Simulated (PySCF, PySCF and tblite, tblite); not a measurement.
# C₆H₆N₂O: a path driven as rotation about a bond, and NMR exchange

Aim: the barrier and rate of rotation about a bond in C₆H₆N₂O (`CNC(=O)C#CCC#N`), and what it does to NMR lines.

Programs: PySCF 2.14.0 with density-fitted response routines of our own, and tblite 0.8.0. All values are computed, except where a source is named. Atoms count from 0 throughout.

## 1. The starting structure

15 atoms, charge 0, multiplicity 1; geometry from: force field or distance geometry start.

Bonds of the start (Å): C0–H10 1.09, C0–H11 1.10, C0–H9 1.10, C0–N1 1.43, C2–C4 1.44, C2–O3 1.23, C4–C5 1.20, C5–C6 1.48, C6–C7 1.48, C6–H13 1.10, C6–H14 1.09, C7–N8 1.15, N1–C2 1.37, N1–H12 1.02.

## 2. GFN2-xTB relaxation, start minimum

The job: settings as JSON, then the geometry in Å.

```
{"job": {"xc": "GFN2-xTB", "basis": "xTB", "kind": "relax"}, "charge": 0, "multiplicity": 1}
C     -3.109000     0.216000     0.702100
N     -1.712600     0.294900     0.415300
C     -1.098000    -0.578400    -0.449200
O     -1.684600    -1.406400    -1.136600
C      0.329300    -0.453700    -0.536400
C      1.521000    -0.351100    -0.622400
C      2.988900    -0.230700    -0.723700
C      3.571800     0.726200     0.241700
N      4.029900     1.472000     0.993300
H     -3.449900     1.186100     1.092000
H     -3.287400    -0.555200     1.456700
H     -3.679700    -0.035000    -0.201300
H     -1.122400     0.864200     1.024000
H      3.444600    -1.220500    -0.563700
H      3.253500     0.079600    -1.736100
```

The run is started by

```sh
$ OMP_NUM_THREADS=1 python ens_run.py task.json out
```

This one command runs the whole study; its stages follow in the order run.

What it wrote:

```text
step      E/eV     max force
  0    -699.59823    1.607
  1    -699.61968    3.253
  2    -699.65495    1.595
  3    -699.67699    1.004
  4    -699.68497    1.083
  5    -699.69294    0.721
  6    -699.69794    0.212
  7    -699.70037    0.147
  8    -699.70319    0.138
  9    -699.70461    0.097
 10    -699.70600    0.090
 11    -699.70708    0.091
 12    -699.70831    0.117
 13    -699.70950    0.100
 14    -699.71058    0.072
 15    -699.71146    0.091
 16    -699.71225    0.082
 17    -699.71305    0.077
 18    -699.71391    0.070
 19    -699.71493    0.087
 20    -699.71614    0.096
 21    -699.71735    0.090
 22    -699.71829    0.072
 23    -699.71894    0.072
 24    -699.71954    0.064
 25    -699.72033    0.087
 26    -699.72128    0.081
 27    -699.72216    0.081
 28    -699.72277    0.084
 29    -699.72330    0.070
 30    -699.72385    0.066
 31    -699.72438    0.072
 32    -699.72485    0.059
 33    -699.72527    0.059
 34    -699.72578    0.079
 35    -699.72650    0.084
 36    -699.72746    0.080
 37    -699.72844    0.073
 38    -699.72925    0.077
 39    -699.73010    0.090
 40    -699.73084    0.083
 41    -699.73134    0.061
 42    -699.73177    0.059
 43    -699.73239    0.073
 44    -699.73310    0.097
 45    -699.73428    0.099
 46    -699.73582    0.084
 47    -699.73713    0.094
 48    -699.73717    0.129
 49    -699.73834    0.068
 50    -699.73885    0.062
 51    -699.73943    0.041
 52    -699.73954    0.030
 53    -699.73972    0.026
 54    -699.73980    0.024
 55    -699.73987    0.022
 56    -699.73993    0.023
 57    -699.74000    0.021
 58    -699.74007    0.022
 59    -699.74013    0.021
 60    -699.74018    0.021
 61    -699.74023    0.019
 62    -699.74028    0.024
 63    -699.74035    0.021
 64    -699.74040    0.016
 65    -699.74042    0.043
 66    -699.74043    0.028
 67    -699.74044    0.008
 68    -699.74045    0.014
 69    -699.74046    0.017
 70    -699.74047    0.013
 71    -699.74048    0.011
 72    -699.74048    0.008
 73    -699.74050    0.016
 74    -699.74052    0.019
 75    -699.74054    0.013
 76    -699.74055    0.010
 77    -699.74056    0.016
 78    -699.74058    0.022
 79    -699.74061    0.022
 80    -699.74065    0.018
 81    -699.74070    0.022
 82    -699.74074    0.028
 83    -699.74078    0.024
 84    -699.74081    0.014
 85    -699.74082    0.012
 86    -699.74083    0.013
 87    -699.74083    0.011
 88    -699.74083    0.005
 89    -699.74084    0.004
 90    -699.74084    0.005
 91    -699.74084    0.006
 92    -699.74084    0.004
 93    -699.74084    0.002
```

Gain 0.143 eV; displacement 0.23 Å root mean square.

## 3. Relaxed scan, rotation

The job: settings as JSON, then the geometry in Å.

```
{"job": {"xc": "GFN2-xTB", "basis": "xTB", "coordinate": [["t", [3, 2, 1, 0], 0.25], ["t", [3, 2, 1, 12], 0.25], ["t", [4, 2, 1, 0], 0.25], ["t", [4, 2, 1, 12], 0.25]], "kind": "drive"}, "charge": 0, "multiplicity": 1}
C     -3.081887     0.190582     0.743856
N     -1.657907     0.178971     0.524130
C     -1.091939    -0.489215    -0.508036
O     -1.704676    -1.130974    -1.333837
C      0.351180    -0.359338    -0.528560
C      1.544966    -0.340211    -0.664802
C      2.991207    -0.253899    -0.749625
C      3.482033     0.686884     0.232821
N      3.850681     1.432623     1.015133
H     -3.472003     1.209450     0.702554
H     -3.327990    -0.247581     1.713236
H     -3.538503    -0.403182    -0.046737
H     -1.070394     0.689587     1.164420
H      3.434416    -1.237370    -0.559135
H      3.286401     0.081665    -1.749605
```

What it wrote:

```text
point  coordinate     E/eV
  0    -75.800     -699.69319
  1    -61.500     -699.55922
  2    -46.900     -699.36277
  3    -31.700     -699.15043
  4    -15.900     -699.00308
  5      0.000     -698.94179
  6     16.000     -698.99938
  7     31.700     -699.16178
  8     46.800     -699.36846
  9     61.400     -699.54843
 10     75.800     -699.66624
 11     90.000     -699.70262
```

The highest point is number 5, 17.3 kcal/mol above the first.

## 4. Nudged elastic band, leg 1

The job, as its differences from that of step 3:

```diff
@@ -1,2 +1,2 @@
-{"job": {"xc": "GFN2-xTB", "basis": "xTB", "coordinate": [["t", [3, 2, 1, 0], 0.25], ["t", [3, 2, 1, 12], 0.25], ["t", [4, 2, 1, 0], 0.25], ["t", [4, 2, 1, 12], 0.25]], "kind": "drive"}, "charge": 0, "multiplicity": 1}
+{"job": {"xc": "GFN2-xTB", "basis": "xTB", "kind": "neb"}, "charge": 0, "multiplicity": 1}
 C     -3.081887     0.190582     0.743856
```

What it wrote:

```text
image   E - E0 / eV
  0       0.0000
  1       0.1817
  2       0.8017
  3       0.3624
  4       0.0363
  5       0.0127
  6      -0.0012
```

The run did not converge, so its numbers are no properties of the molecule.

## 5. Saddle search, leg 1

The job: settings as JSON, then the geometry in Å.

```
{"job": {"xc": "GFN2-xTB", "basis": "xTB", "kind": "saddle"}, "charge": 0, "multiplicity": 1}
C     -2.706866    -0.239064     0.953741
N     -1.657966     0.671142     0.502226
C     -1.155164     0.311891    -0.790518
O     -1.810029     0.250116    -1.796758
C      0.249437     0.020004    -0.724557
C      1.423824    -0.242220    -0.704820
C      2.842209    -0.521085    -0.618038
C      3.471817     0.401615     0.303363
N      3.971826     1.128395     1.027502
H     -3.551750    -0.306709     0.256529
H     -3.064871     0.107294     1.921243
H     -2.271023    -1.231386     1.076049
H     -2.040721     1.612883     0.449766
H      2.991465    -1.542964    -0.251067
H      3.307814    -0.419914    -1.604662
```

What it wrote:

```text
step      E/eV     max force
  0    -698.94179   0.0266
  1    -698.94220   0.1673
  2    -698.94234   0.0457
  3    -698.94250   0.0495
  4    -698.94263   0.0416
  5    -698.94267   0.1149
  6    -698.94273   0.0111
  7    -698.94282   0.0303
  8    -698.94277   0.0035
lowest wavenumbers (cm-1): -209.6 6.7 56.2 93.3 132.8 192.8
```

Point group C1; 1 imaginary mode, 210i cm⁻¹, carried by C0, N1, H12, O3. Steps downhill from it reached both ends.

## 6. Saddle search, other pyramid

The job: settings as JSON, then the geometry in Å.

```
{"job": {"xc": "GFN2-xTB", "basis": "xTB", "kind": "saddle"}, "charge": 0, "multiplicity": 1}
C     -1.036523     1.921036     0.948153
N     -1.672854     0.694541     0.475541
C     -1.164110     0.283434    -0.798936
O     -1.820678     0.161801    -1.798726
C      0.246436     0.020477    -0.728136
C      1.424370    -0.225972    -0.709435
C      2.845957    -0.495014    -0.641750
C      3.471617     0.353574     0.350238
N      3.967983     1.024799     1.128545
H      0.057035     1.851482     0.996162
H     -1.426525     2.149576     1.937496
H     -1.307528     2.729493     0.269075
H     -1.491991    -0.049359     1.146578
H      3.007214    -1.542722    -0.364169
H      3.310906    -0.310087    -1.616488
```

What it wrote:

```text
step      E/eV     max force
  0    -698.86800   0.6067
  1    -698.89662   0.2648
  2    -698.89991   0.1104
  3    -698.90060   0.2460
  4    -698.90095   0.1057
  5    -698.90110   0.2654
  6    -698.90121   0.0369
  7    -698.90148   0.0289
  8    -698.90183   0.0517
  9    -698.90212   0.0721
 10    -698.90238   0.0639
 11    -698.90267   0.0737
 12    -698.90280   0.0598
 13    -698.90290   0.0434
 14    -698.90295   0.0307
 15    -698.90298   0.0221
 16    -698.90300   0.0082
 17    -698.90300   0.0024
lowest wavenumbers (cm-1): -189.9 18.7 45.3 106.6 118.5 196.0
```

Point group C1; 1 imaginary mode, 190i cm⁻¹, carried by O3, C0, N1, H12. Steps downhill from it reached both ends.

## 7. Shieldings, start: PBE0/pcSseg-1

The job: settings as JSON, then the geometry in Å.

```
{"job": {"kind": "nmr", "xc": "PBE0", "basis": "pcSseg-1", "pop": false}, "charge": 0, "multiplicity": 1}
C     -3.081887     0.190582     0.743856
N     -1.657907     0.178971     0.524130
C     -1.091939    -0.489215    -0.508036
O     -1.704676    -1.130974    -1.333837
C      0.351180    -0.359338    -0.528560
C      1.544966    -0.340211    -0.664802
C      2.991207    -0.253899    -0.749625
C      3.482033     0.686884     0.232821
N      3.850681     1.432623     1.015133
H     -3.472003     1.209450     0.702554
H     -3.327990    -0.247581     1.713236
H     -3.538503    -0.403182    -0.046737
H     -1.070394     0.689587     1.164420
H      3.434416    -1.237370    -0.559135
H      3.286401     0.081665    -1.749605
```

What it wrote:

```text
coarse grid: 13448 points
cycle   1  E = -416.1235021997  dE =  1.627e+00  |g| = 9.365e-01  |ddm| = 3.897e+00
cycle   2  E = -415.2763005559  dE =  8.472e-01  |g| = 2.203e+00  |ddm| = 3.703e+00
cycle   3  E = -416.2973996056  dE = -1.021e+00  |g| = 2.222e-01  |ddm| = 2.965e+00
cycle   4  E = -416.3062735984  dE = -8.874e-03  |g| = 1.266e-01  |ddm| = 3.280e-01
cycle   5  E = -416.3090925068  dE = -2.819e-03  |g| = 5.305e-02  |ddm| = 1.107e-01
cycle   6  E = -416.3097015240  dE = -6.090e-04  |g| = 1.312e-02  |ddm| = 4.552e-02
cycle   7  E = -416.3097339937  dE = -3.247e-05  |g| = 4.614e-03  |ddm| = 1.111e-02
cycle   8  E = -416.3097380841  dE = -4.090e-06  |g| = 1.633e-03  |ddm| = 4.369e-03
final grid: 132672 points
cycle   9  E = -416.3711154375  dE = -1.225e-05  |g| = 1.338e-02  |ddm| = 5.194e-02
cycle  10  E = -416.3710018847  dE =  1.136e-04  |g| = 2.776e-02  |ddm| = 3.806e-02
cycle  11  E = -416.3711496621  dE = -1.478e-04  |g| = 2.285e-03  |ddm| = 2.703e-02
cycle  12  E = -416.3711507672  dE = -1.105e-06  |g| = 5.955e-04  |ddm| = 1.926e-03
cycle  13  E = -416.3711508382  dE = -7.093e-08  |g| = 2.399e-04  |ddm| = 5.827e-04
cycle  14  E = -416.3711508507  dE = -1.252e-08  |g| = 6.069e-05  |ddm| = 1.919e-04
cycle  15  E = -416.3711508513  dE = -6.546e-10  |g| = 2.920e-05  |ddm| = 6.231e-05
converged SCF energy = -416.3711508513

GIAO shielding tensors (ppm)
atom      isotropic    diamagn.    paramagn.     s11        s22        s33       span
  0 C      160.882     241.700     -80.818    130.581    165.235    186.830     56.249
  1 N      136.457     332.308    -195.851     33.239    158.621    217.510    184.270
  2 C       33.739     251.411    -217.672    -62.596     71.842     91.972    154.568
  3 O      -77.936     402.968    -480.905   -390.606   -200.537    357.333    747.940
  4 C      101.252     254.359    -153.107      7.153     25.025    271.579    264.425
  5 C      106.363     267.198    -160.835     30.076     35.824    253.189    223.113
  6 C      177.825     252.489     -74.665    167.427    177.115    188.931     21.504
  7 C       68.565     261.982    -193.417    -46.621    -41.287    293.603    340.223
  8 N      -34.863     339.850    -374.713   -206.702   -196.552    298.664    505.366
  9 H       29.189      27.268       1.922     23.624     27.496     36.449     12.825
 10 H       29.191      27.208       1.983     23.615     27.487     36.472     12.857
 11 H       27.247      28.132      -0.885     22.947     27.486     31.308      8.361
 12 H       26.714      38.214     -11.500     20.190     29.514     30.437     10.246
 13 H       28.379      26.408       1.971     23.328     27.184     34.625     11.296
 14 H       28.363      26.151       2.212     23.241     27.198     34.651     11.411
```

Run time: 71 s. Hardware: 1 thread of Intel Xeon at 2.50GHz, shared host; peak memory 0.82 GiB.

In short: HOMO -7.75 eV, LUMO -0.99 eV; dipole 0.69 D.

## 8. Shieldings, saddle of leg 1: PBE0/pcSseg-1

The job: settings as JSON, then the geometry in Å.

```
{"job": {"kind": "nmr", "xc": "PBE0", "basis": "pcSseg-1", "pop": false}, "charge": 0, "multiplicity": 1}
C     -2.697326    -0.218305     0.975281
N     -1.672854     0.694541     0.475541
C     -1.164110     0.283434    -0.798936
O     -1.820678     0.161801    -1.798726
C      0.246436     0.020477    -0.728136
C      1.424370    -0.225972    -0.709435
C      2.845957    -0.495014    -0.641750
C      3.471617     0.353574     0.350238
N      3.967983     1.024799     1.128545
H     -3.531198    -0.358598     0.276720
H     -3.077465     0.175492     1.915253
H     -2.230354    -1.185119     1.163434
H     -2.080499     1.621699     0.372627
H      3.007214    -1.542722    -0.364169
H      3.310906    -0.310087    -1.616488
```

What it wrote:

```text
coarse grid: 13448 points
cycle   1  E = -416.0956510704  dE =  1.558e+00  |g| = 9.178e-01  |ddm| = 3.900e+00
cycle   2  E = -415.4609628133  dE =  6.347e-01  |g| = 1.980e+00  |ddm| = 2.743e+00
cycle   3  E = -416.2631400698  dE = -8.022e-01  |g| = 2.224e-01  |ddm| = 2.021e+00
cycle   4  E = -416.2729727563  dE = -9.833e-03  |g| = 1.025e-01  |ddm| = 3.135e-01
cycle   5  E = -416.2746702871  dE = -1.698e-03  |g| = 5.580e-02  |ddm| = 1.005e-01
cycle   6  E = -416.2753533741  dE = -6.831e-04  |g| = 1.306e-02  |ddm| = 4.946e-02
cycle   7  E = -416.2753891074  dE = -3.573e-05  |g| = 4.128e-03  |ddm| = 1.175e-02
cycle   8  E = -416.2753918757  dE = -2.768e-06  |g| = 1.893e-03  |ddm| = 4.087e-03
final grid: 132672 points
cycle   9  E = -416.3370789453  dE = -1.599e-05  |g| = 1.218e-02  |ddm| = 5.007e-02
cycle  10  E = -416.3369914863  dE =  8.746e-05  |g| = 2.454e-02  |ddm| = 2.882e-02
cycle  11  E = -416.3371079602  dE = -1.165e-04  |g| = 2.482e-03  |ddm| = 2.076e-02
cycle  12  E = -416.3371092243  dE = -1.264e-06  |g| = 5.273e-04  |ddm| = 1.952e-03
cycle  13  E = -416.3371092692  dE = -4.484e-08  |g| = 2.766e-04  |ddm| = 5.154e-04
cycle  14  E = -416.3371092856  dE = -1.640e-08  |g| = 6.295e-05  |ddm| = 2.157e-04
cycle  15  E = -416.3371092864  dE = -8.525e-10  |g| = 2.053e-05  |ddm| = 7.140e-05
converged SCF energy = -416.3371092864

GIAO shielding tensors (ppm)
atom      isotropic    diamagn.    paramagn.     s11        s22        s33       span
  0 C      151.616     243.667     -92.050    125.516    144.991    184.342     58.826
  1 N      181.634     326.216    -144.583    133.981    161.434    249.486    115.505
  2 C        7.367     251.741    -244.374    -97.359     35.855     83.605    180.964
  3 O     -303.294     403.236    -706.530   -759.938   -473.977    324.033   1083.970
  4 C       99.689     255.298    -155.609      8.086     23.002    267.978    259.892
  5 C       99.889     266.197    -166.308     19.421     52.571    227.674    208.253
  6 C      177.237     250.990     -73.754    167.187    176.059    188.464     21.277
  7 C       69.728     260.508    -190.780    -44.142    -39.923    293.249    337.391
  8 N      -36.490     339.118    -375.608   -208.484   -200.917    299.931    508.414
  9 H       28.657      27.970       0.687     23.790     27.179     35.003     11.214
 10 H       29.022      28.156       0.866     25.129     26.925     35.013      9.884
 11 H       29.167      30.170      -1.003     24.645     28.354     34.503      9.858
 12 H       30.217      33.454      -3.237     23.729     28.767     38.154     14.426
 13 H       28.296      26.997       1.299     23.465     27.062     34.361     10.896
 14 H       28.216      24.845       3.372     22.947     27.184     34.518     11.571
```

Wall time 69 s (1 thread of Intel Xeon at 2.50GHz, shared host); peak memory 0.82 GiB.

In short: HOMO -7.31 eV, LUMO -2.13 eV; dipole 2.22 D.

## 9. Shieldings, end: PBE0/pcSseg-1

The job: settings as JSON, then the geometry in Å.

```
{"job": {"kind": "nmr", "xc": "PBE0", "basis": "pcSseg-1", "pop": false}, "charge": 0, "multiplicity": 1}
C     -1.873996     0.126936     1.230134
N     -2.219203     0.392300    -0.141363
C     -1.387259     0.414501    -1.204785
O     -1.764531     0.648572    -2.335059
C      0.002183     0.137475    -0.905840
C      1.185285    -0.068564    -0.850173
C      2.599146    -0.333466    -0.658487
C      2.856563    -0.581565     0.742729
N      3.033131    -0.773445     1.854550
H     -2.411592    -0.750051     1.598677
H     -2.126282     0.982105     1.861697
H     -0.803950    -0.060319     1.302622
H     -3.189259     0.585103    -0.348338
H      2.896942    -1.211146    -1.242075
H      3.188638     0.529121    -0.987146
```

What it wrote:

```text
coarse grid: 13448 points
cycle   1  E = -416.1178174090  dE =  1.635e+00  |g| = 9.405e-01  |ddm| = 3.906e+00
cycle   2  E = -415.2381815439  dE =  8.796e-01  |g| = 2.230e+00  |ddm| = 4.332e+00
cycle   3  E = -416.2917121603  dE = -1.054e+00  |g| = 2.358e-01  |ddm| = 3.497e+00
cycle   4  E = -416.3021056440  dE = -1.039e-02  |g| = 1.295e-01  |ddm| = 3.596e-01
cycle   5  E = -416.3050177671  dE = -2.912e-03  |g| = 5.669e-02  |ddm| = 1.201e-01
cycle   6  E = -416.3057129651  dE = -6.952e-04  |g| = 1.349e-02  |ddm| = 5.018e-02
cycle   7  E = -416.3057469907  dE = -3.403e-05  |g| = 4.899e-03  |ddm| = 1.255e-02
cycle   8  E = -416.3057516413  dE = -4.651e-06  |g| = 1.789e-03  |ddm| = 4.935e-03
final grid: 132672 points
cycle   9  E = -416.3677946922  dE = -1.190e-05  |g| = 1.351e-02  |ddm| = 4.831e-02
cycle  10  E = -416.3676736089  dE =  1.211e-04  |g| = 2.848e-02  |ddm| = 4.380e-02
cycle  11  E = -416.3678297690  dE = -1.562e-04  |g| = 2.220e-03  |ddm| = 3.177e-02
cycle  12  E = -416.3678308062  dE = -1.037e-06  |g| = 5.335e-04  |ddm| = 1.857e-03
cycle  13  E = -416.3678308572  dE = -5.100e-08  |g| = 2.771e-04  |ddm| = 5.866e-04
cycle  14  E = -416.3678308742  dE = -1.703e-08  |g| = 6.031e-05  |ddm| = 2.127e-04
cycle  15  E = -416.3678308748  dE = -6.434e-10  |g| = 2.959e-05  |ddm| = 5.882e-05
converged SCF energy = -416.3678308748

GIAO shielding tensors (ppm)
atom      isotropic    diamagn.    paramagn.     s11        s22        s33       span
  0 C      155.664     248.269     -92.605    135.247    146.467    185.279     50.032
  1 N      140.701     327.244    -186.543     29.296    155.173    237.634    208.339
  2 C       31.400     243.971    -212.571    -60.712     72.836     82.075    142.787
  3 O      -97.291     400.221    -497.513   -370.215   -219.961    298.302    668.517
  4 C      104.239     259.557    -155.318     14.563     26.494    271.660    257.097
  5 C       98.401     265.869    -167.468     27.227     27.985    239.990    212.763
  6 C      177.475     253.075     -75.600    167.072    176.950    188.402     21.330
  7 C       68.244     262.489    -194.245    -47.583    -41.323    293.638    341.221
  8 N      -34.625     340.114    -374.739   -206.584   -195.300    298.009    504.593
  9 H       28.650      29.840      -1.190     24.097     26.503     35.351     11.254
 10 H       28.651      29.834      -1.183     24.097     26.507     35.350     11.253
 11 H       27.720      32.837      -5.117     23.352     28.295     31.514      8.163
 12 H       27.300      31.099      -3.799     21.503     26.023     34.373     12.871
 13 H       28.258      26.327       1.932     23.234     26.996     34.544     11.310
 14 H       28.257      26.307       1.951     23.230     26.997     34.544     11.314
```

Wall time 78 s (1 thread of Intel Xeon at 2.50GHz, shared host); peak memory 0.89 GiB.

This run: HOMO -7.65 eV, LUMO -1.03 eV; dipole 0.75 D.

[end of part 1 of 2]
